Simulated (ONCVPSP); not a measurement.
# Germanium: generating and testing an ONCV potential

Do these settings give a usable potential? It is generated, then checked for transferability, scattering, ghosts and hardness.

Method: ONCVPSP 4.0.1.1 (patched build), PBE, scalar-relativistic.

### Step 1. The design

Typed settings, in words:

- element: germanium (Ge, Z = 32)
- type: optimised norm-conserving Vanderbilt (ONCV)
- frozen core: [Ar]
- valence charge: 14
- reference configuration: 3d10 4s2 4p2
- partial waves: 4s: rc 1.55 bohr, ncon 4, nbas 7, qcut 5.3 1/bohr, 3 projectors, debl 1.5 Ha; 4p: rc 2.45 bohr, ncon 4, nbas 8, qcut 3.5 1/bohr, 2 projectors, debl 3.7 Ha; 3d: rc 0.80 bohr, ncon 5, nbas 10, qcut 15.8 1/bohr, local
- local potential: the d channel
- core correction: Teter function, fcfact 4.75, rcfact 1.55

The outer shells as boxes (Hund's rule for the drawing; the calculation is spin-unpolarised):

```
[Ar] core
3d [↑↓][↑↓][↑↓][↑↓][↑↓]
4s [↑↓]
4p [↑ ][↑ ][  ]
```

The nodes and maxima of the atom's own shells, from an earlier all-electron run, set the scale for the radii.

All-electron outer shells of the reference configuration (PBE, scalar-relativistic, ld1.x):

```tsv
shell	level (eV)	outermost node (bohr)	outermost maximum (bohr)
3s	-168.49	0.26	0.54
3p	-115.62	0.23	0.54
3d	-29.31	–	0.50
4s	-11.73	0.77	1.75
4p	-3.90	0.82	2.22
```

### Step 2. Generation

Ge.dat reads:

```
# ATOM AND REFERENCE CONFIGURATION
# atsym  z   nc   nv     iexc    psfile
  Ge 32.00    5    3        4      upf
#
#   n    l    f
    1    0    2.00
    2    0    2.00
    2    1    6.00
    3    0    2.00
    3    1    6.00
    3    2   10.00
    4    0    2.00
    4    1    2.00
#
# PSEUDOPOTENTIAL AND OPTIMIZATION
# lmax
    2
#
#   l,   rc,      ep,       ncon, nbas, qcut
    0    1.55    0.00    4    7    5.30
    1    2.45    0.00    4    8    3.50
    2    0.80    0.00    5   10   15.80
#
# LOCAL POTENTIAL
# lloc, lpopt,  rc(5),   dvloc0
    2    5    0.80    0.00
#
# VANDERBILT-KLEINMAN-BYLANDER PROJECTORs
# l, nproj, debl
    0    3    1.50
    1    2    3.70
    2    0    3.80
#
# MODEL CORE CHARGE
# icmod, fcfact, rcfact
    3    4.75    1.55
#
# LOG DERIVATIVE ANALYSIS
# epsh1, epsh2, depsh
   -3.00    5.00    0.02
#
# OUTPUT GRID
# rlmax, drl
    6.00    0.01
#
# TEST CONFIGURATIONS
# ncnf
    4
# nvcnf
#   n    l    f
    3
    3    2   10.00
    4    0    2.00
    4    1    1.00
#
    3
    3    2   10.00
    4    0    2.00
    4    1    0.00
#
    3
    3    2   10.00
    4    0    1.00
    4    1    0.00
#
    3
    3    2   10.00
    4    0    1.00
    4    1    3.00
#
```

Launch:

```sh
$ oncvpsp.x < Ge.dat > Ge.out
```

The output, Ge.out (without the consistency checks and plot data):

```text
ONCVPSP  (Optimized Norm-Conservinng Vanderbilt PSeudopotential)
scalar-relativistic version 4.0.1.1, modified

#   n    l    f        energy (Ha)
    1    0    2.00    -4.0281571E+02
    2    0    2.00    -5.0412488E+01
    2    1    6.00    -4.4051811E+01
    3    0    2.00    -6.1919266E+00
    3    1    6.00    -4.2489733E+00
    3    2   10.00    -1.0771536E+00
    4    0    2.00    -4.3112376E-01
    4    1    2.00    -1.4315416E-01

Reference configufation results
  iterations    25
  all-electron total energy (Ha)   -2.09883316D+03

Begin loop to  construct optimized pseudo wave functions
and semi-local pseudopoentials for all angular momenta

   Wellstate for l =  0  n =  5
     eigenvalue =   1.0689
     asymptotic potential =   1.5689
     half-point radius =  3.0881

   Wellstate for l =  0  n =  6
     eigenvalue =   2.5689
     asymptotic potential =   3.0689
     half-point radius =  3.4144

Calculating optimized projector #   1

 for l=   0

    Fraction of norm inside rc  0.251135
    Optimizing pswf for qcut=   5.30 a_B^-1,  ecut=  14.04 Ha
    Residual kinetic energy error=  4.86D-05 Ha

    Energy error per electron        Cutoff
         Ha          eV             Ha
         0.01000     0.27211        6.33
         0.00100     0.02721        8.97
         0.00010     0.00272       11.77
         0.00001     0.00027       47.44

Calculating optimized projector #   2

 for l=   0

    Fraction of norm inside rc  0.167756
    Optimizing pswf for qcut=   5.30 a_B^-1,  ecut=  14.04 Ha
    Residual kinetic energy error=  7.88D-04 Ha

    Energy error per electron        Cutoff
         Ha          eV             Ha
         0.01000     0.27211        9.32
         0.00100     0.02721       13.54
         0.00010     0.00272       21.17
         0.00001     0.00027       67.31

Calculating optimized projector #   3

 for l=   0

    Fraction of norm inside rc  0.098509
    Optimizing pswf for qcut=   5.30 a_B^-1,  ecut=  14.04 Ha
    Residual kinetic energy error=  2.63D-03 Ha

    Energy error per electron        Cutoff
         Ha          eV             Ha
         0.01000     0.27211       11.35
         0.00100     0.02721       15.94
         0.00010     0.00272       31.10
         0.00001     0.00027       89.99

   Wellstate for l =  1  n =  7
     eigenvalue =   3.5568
     asymptotic potential =   4.0568
     half-point radius =  4.2462

Calculating optimized projector #   1

 for l=   1

    Fraction of norm inside rc  0.421885
    Optimizing pswf for qcut=   3.50 a_B^-1,  ecut=   6.12 Ha
    Residual kinetic energy error=  8.12D-05 Ha

    Energy error per electron        Cutoff
         Ha          eV             Ha
         0.01000     0.27211        1.79
         0.00100     0.02721        2.68
         0.00010     0.00272        5.62
         0.00001     0.00027       29.01

Calculating optimized projector #   2

 for l=   1

    Fraction of norm inside rc  0.177412
    Optimizing pswf for qcut=   3.50 a_B^-1,  ecut=   6.12 Ha
    Residual kinetic energy error=  2.28D-02 Ha

    Energy error per electron        Cutoff
         Ha          eV             Ha
         0.01000     0.27211        7.87
         0.00100     0.02721       33.22
         0.00010     0.00272       44.50
         0.00001     0.00027       52.04

Calculating optimized projector #   1

 for l=   2

    Fraction of norm inside rc  0.654873
    Optimizing pswf for qcut=  15.78 a_B^-1,  ecut= 124.52 Ha
    Residual kinetic energy error=  2.53D-03 Ha

    Energy error per electron        Cutoff
         Ha          eV             Ha
         0.01000     0.27211      111.05
         0.00100     0.02721      203.99
         0.00010     0.00272      561.84
         0.00001     0.00027      624.13

Construct Vanderbilt / Kleinmman-Bylander projectors

B matrix Hermiticity error, ll=   0
   1   2    1.0008E-04
   1   3   -1.8488E-04
   2   3    9.1496E-05

  Orthonormal projector coefficients  3.3251E+01 -1.8882E+01  6.3017E+00

B matrix Hermiticity error, ll=   1
   1   2    8.8510E-05

  Orthonormal projector coefficients  1.2409E+01  7.6981E-01

Model core correction analysis
  based on d2Exc/dn_idn_j

d2excae - all-electron derivatives

   -3.327379D-02   -5.844769D-03   -2.590945D-03
   -5.844301D-03   -3.187473D-02   -2.444178D-02
   -2.590760D-03   -2.444037D-02   -2.623767D-02

d2excps - pseudofunction derivatives with no core correction

   -5.361185D-02   -6.148410D-03   -2.804733D-03
   -6.147721D-03   -3.324505D-02   -2.474376D-02
   -2.804564D-03   -2.474278D-02   -2.618632D-02

rms 2nd derivative error    6.798493E-03

rmatch, rhocmatch    0.7372   19.0825

Teter function model core charge with specified parameters

d2excps - pseudofunction derivatives with core correction

   -3.510092D-02   -5.205467D-03   -2.385086D-03
   -5.205248D-03   -3.135236D-02   -2.393857D-02
   -2.384944D-03   -2.393668D-02   -2.583534D-02

rms 2nd derivative error    7.587923E-04

Pseudoatom total energy  -93.951899

Diagnostic tests using Vanderbilt-Kleinman-Bylander pseudopotentials
  1 or more projectors used as specified by nproj input data

   l    rcore       rmatch      e in        delta e   norm test  slope test

   0   1.5571661   1.6044450  -0.4311238  -0.0000019   1.0000351   1.0000232
run_diag: lschvkbbe ERROR   2   1   0  60  1.06887625E+00  9.11988621E-01
   0   1.5571661   1.6044450   1.0688762  -0.1568876   0.0643155   0.0776711
run_diag: lschvkbbe ERROR   3   1   0  60  2.56887624E+00  2.26198862E+00
   0   1.5571661   1.6044450   2.5688762  -0.3068876   0.0844470   0.1477006

   1   2.4534740   2.5279668  -0.1431542  -0.0000004   1.0000104   1.0000185
   1   2.4534740   2.5279668   3.5568458   0.0000334   1.0001026   1.0001026

   2   0.8016025   0.8259409  -1.0771536  -0.0000151   1.0000007   1.0000262

 Testing for bound ghosts
   n   l    E NL Schr. Eq   E Basis Diag.   E Cutoff

       0                       -6.384136    107.26  WARNING - GHOST(-)
   1   0       -0.431126       -0.417300    107.26

       1                       -4.139232     50.06  WARNING - GHOST(-)
   2   1       -0.143155       -0.139377     50.06

 Testing for highly-localized positive-energy ghosts
       l    <radius>/rc     E Basis Diag.   E Cutoff

       0        0.178944        8.163853    107.26  WARNING - GHOST(+)

Test configuration 0

   n   l     f        eae           eps        diff
   1   0  2.0000 -402.81570560
   2   0  2.0000  -50.41248757
   2   1  6.0000  -44.05181077
   3   0  2.0000   -6.19192659
   3   1  6.0000   -4.24897334
   3   2 10.0000   -1.07715362   -1.07716872   -1.51D-05
   4   0  2.0000   -0.43112376   -0.43112569   -1.93D-06
   4   1  2.0000   -0.14315416   -0.14315455   -3.82D-07

    Total energies and differences
      AE_ref= -2.09883316D+03  AE_tst= -2.09883316D+03  dif=  0.00D+00
      PS_ref= -9.39518995D+01  PS_tst= -9.39518995D+01  dif=  5.68D-14
      PSP excitation error= -5.68D-14

Test configuration 1

   n   l     f        eae           eps        diff
   1   0  2.0000 -403.15060002
   2   0  2.0000  -50.74465659
   2   1  6.0000  -44.38432619
   3   0  2.0000   -6.52362329
   3   1  6.0000   -4.58069972
   3   2 10.0000   -1.40818962   -1.40751028    6.79D-04
   4   0  2.0000   -0.72980429   -0.73013233   -3.28D-04
   4   1  1.0000   -0.41315242   -0.41336331   -2.11D-04

    Total energies and differences
      AE_ref= -2.09883316D+03  AE_tst= -2.09855959D+03  dif=  2.74D-01
      PS_ref= -9.39518995D+01  PS_tst= -9.36782272D+01  dif=  2.74D-01
      PSP excitation error= -1.02D-04

Test configuration 2

   n   l     f        eae           eps        diff
   1   0  2.0000 -403.55957955
   2   0  2.0000  -51.14734444
   2   1  6.0000  -44.78776752
   3   0  2.0000   -6.92516083
   3   1  6.0000   -4.98220147
   3   2 10.0000   -1.80786425   -1.80649063    1.37D-03
   4   0  2.0000   -1.07491036   -1.07644985   -1.54D-03

    Total energies and differences
      AE_ref= -2.09883316D+03  AE_tst= -2.09799220D+03  dif=  8.41D-01
      PS_ref= -9.39518995D+01  PS_tst= -9.31101384D+01  dif=  8.42D-01
      PSP excitation error= -8.08D-04

Test configuration 3

psatom: WARNING lschvkbb convergence error n,l,iter=   1   0  40
ea(ii),et,emin,emax -1.163190E+00 -1.187178E+00 -1.187178E+00 -1.187178E+00
run_config: WARNING for fully non-local PS atom, stg. 1
 WARNING no output for configuration 4

Test configuration 4

   n   l     f        eae           eps        diff
   1   0  2.0000 -402.88231889
   2   0  2.0000  -50.47638987
   2   1  6.0000  -44.11572528
   3   0  2.0000   -6.25782971
   3   1  6.0000   -4.31469004
   3   2 10.0000   -1.14104686   -1.13802621    3.02D-03
   4   0  1.0000   -0.46624101   -0.46600591    2.35D-04
   4   1  3.0000   -0.16843102   -0.16847460   -4.36D-05

    Total energies and differences
      AE_ref= -2.09883316D+03  AE_tst= -2.09854017D+03  dif=  2.93D-01
      PS_ref= -9.39518995D+01  PS_tst= -9.36590233D+01  dif=  2.93D-01
      PSP excitation error=  1.07D-04
```

Wall time 4 s (1 thread of Neoverse-V1, shared host).

All-electron and pseudo partial waves u(r) = r·R(r), from the program's wave files:

```tsv
r (bohr)	4p AE	4p PS
0.123	0.1441	0.0052
0.245	-0.0368	0.0205
0.368	-0.2066	0.0454
0.490	-0.2450	0.0784
0.613	-0.1873	0.1189
0.735	-0.0831	0.1653
0.858	0.0364	0.2168
0.980	0.1517	0.2707
1.103	0.2564	0.3258
1.225	0.3458	0.3789
1.348	0.4208	0.4293
1.470	0.4809	0.4753
1.593	0.5286	0.5167
1.715	0.5644	0.5522
1.838	0.5903	0.5812
1.960	0.6073	0.6021
2.083	0.6169	0.6148
2.205	0.6201	0.6196
2.328	0.6180	0.6180
2.450	0.6116	0.6116
2.573	0.6015	0.6015
2.695	0.5886	0.5886
2.818	0.5734	0.5734
2.940	0.5566	0.5566
3.063	0.5384	0.5384
3.185	0.5194	0.5194
```

Densities times 4π (e/bohr³); a dash where the program caps the true core:

```tsv
r (bohr)	pseudo valence	true core	model core
0.123	6.037	–	87.38
0.368	83.61	91.74	65.09
0.613	34.77	37.55	35.5
0.858	11.14	9.093	13.59
1.103	4.119	1.818	3.336
1.348	1.89	0.3481	0.4226
1.593	1.077	0.06666	0.01121
1.838	0.6944	0.01292	0.001598
2.083	0.4704	0.002549	0.0006822
2.328	0.3212	0.0005105	1.246e-05
2.573	0.2193	0.0001036	7.353e-05
2.818	0.1498	2.134e-05	1.26e-06
3.063	0.1024	4.454e-06	8.918e-06
```

### Step 3. Transferability, from the output's test configurations

1 test gave no usable energy difference (3d10 4s1 4p0).

The tests as a table, with energies relative to 3d10 4s2 4p2.

```tsv
valence configuration	charge	ΔE all-electron (eV)	error AE − PS (meV)
3d10 4s2 4p1	+1	7.444	-2.8
3d10 4s2 4p0	+2	22.883	-22
3d10 4s1 4p3	0	7.972	+2.9
```

### Step 4. Does it scatter like the atom?

Taken from the files of the generation run. The phase is arctan(r·R′/R) of the radial function R, unwrapped, with energies in Ha. A pole is an energy at which the radial function vanishes at the test radius. The pseudo phase is shifted by a multiple of π to meet the all-electron one at the reference energy. Levels narrower than the energy grid can be missing from the poles. The last column is the largest difference on the grid between −0.5 and +0.5 Ha.

```tsv
channel	radius (bohr)	reference (Ha)	poles AE	poles PS	window around the reference with phases within 0.05 rad (Ha)	largest difference near zero (rad)
s	1.58	-0.43	3.32	3.32	the whole range	0.000
p	2.48	-0.14	0.72, 4.81	0.71, 4.76	below 2.1	0.001
d	0.81	-1.08	2.46	2.74	the whole range	0.005
```

Phases (rad) along the scan:

```tsv
E (Ha)	d AE	d PS	p AE	p PS
-2.98	-0.242	-0.220	1.359	1.358
-2.54	-0.490	-0.477	1.333	1.332
-2.10	-0.712	-0.706	1.296	1.296
-1.66	-0.895	-0.893	1.239	1.238
-1.22	-1.040	-1.040	1.130	1.129
-0.78	-1.156	-1.155	0.841	0.840
-0.34	-1.248	-1.246	-0.326	-0.327
0.10	-1.323	-1.319	-1.264	-1.264
0.54	-1.385	-1.379	-1.512	-1.514
0.98	-1.437	-1.429	-1.645	-1.648
1.42	-1.482	-1.471	-1.781	-1.788
1.86	-1.523	-1.508	-2.059	-2.078
2.30	-1.559	-1.541	-3.273	-3.330
2.74	-1.592	-1.571	-4.277	-4.284
3.18	-1.623	-1.597	-4.500	-4.500
3.62	-1.653	-1.623	-4.593	-4.593
4.06	-1.681	-1.646	-4.648	-4.648
4.50	-1.710	-1.669	-4.688	-4.690
4.94	-1.738	-1.690	-4.722	-4.728
```

### Step 5. Plane-wave cutoff and ghosts

From the same output: the cutoffs (Ha) at which the residual kinetic energy of the hardest occupied pseudo-wave falls to 1 and 0.1 mHa per electron are 204 Ha and 562 Ha.

The program's own ghost test: GHOST(-) flagged for s at -173.7 eV, p at -112.6 eV; GHOST(+) flagged for s at 222.1 eV.

Cutoff (Ha) at which the first wave of each channel reaches a given error (Ha per electron):

```tsv
error	s	p	d
1.0e-02	6.3	1.8	111.0
3.2e-03	7.8	2.2	121.8
1.0e-03	9.0	2.7	204.0
3.2e-04	10.3	3.3	490.7
1.0e-04	11.8	5.6	561.8
3.2e-05	28.7	13.4	597.9
1.0e-05	47.4	29.0	624.1
```

### Step 6. Summary of results

| quantity | value |
| --- | --- |
| cutoffs for 1 and 0.1 mHa per electron, occupied waves | 204 Ha and 562 Ha |
| bound ghosts | s at -173.72 eV, p at -112.63 eV |
| GHOST(+) flags | s at 222 eV |
| largest test error (AE − PS) | -22 meV, for 3d10 4s2 4p0 (1 test unsolved) |
| largest phase difference near zero energy, channels read | 0.005 rad |
| rms error of d²Exc/dn², without and with the model core | 6.80 and 0.76 mHa |

A bound ghost (s, p) makes it unfit for use: electrons can fall into a state that the atom doesn't have. Close by lie the frozen 3s level (-168.5 eV) and 3p level (-115.6 eV). The worst unpolarised test, 3d10 4s2 4p0, is off by 22 meV on 22.9 eV; by total energies transferability rates as good where solved. Atomic tests can pass in spite of a ghost, since they solve only for the levels asked. Of the tests 1 gave no usable energy difference, which is a warning in itself. It counts as very hard, with 204 Ha needed at the looser tolerance. The tighter tolerance needs 562 Ha, and converged work needs a cutoff nearer that. At the looser tolerance the 3d wave is the slowest; 4s needs 9 Ha. Near zero energy the phases of the channels with partial waves agree within 0.005 rad. The program also flags highly localised states, GHOST(+) (s). These are tests on the free atom; a crystal test is still owed.
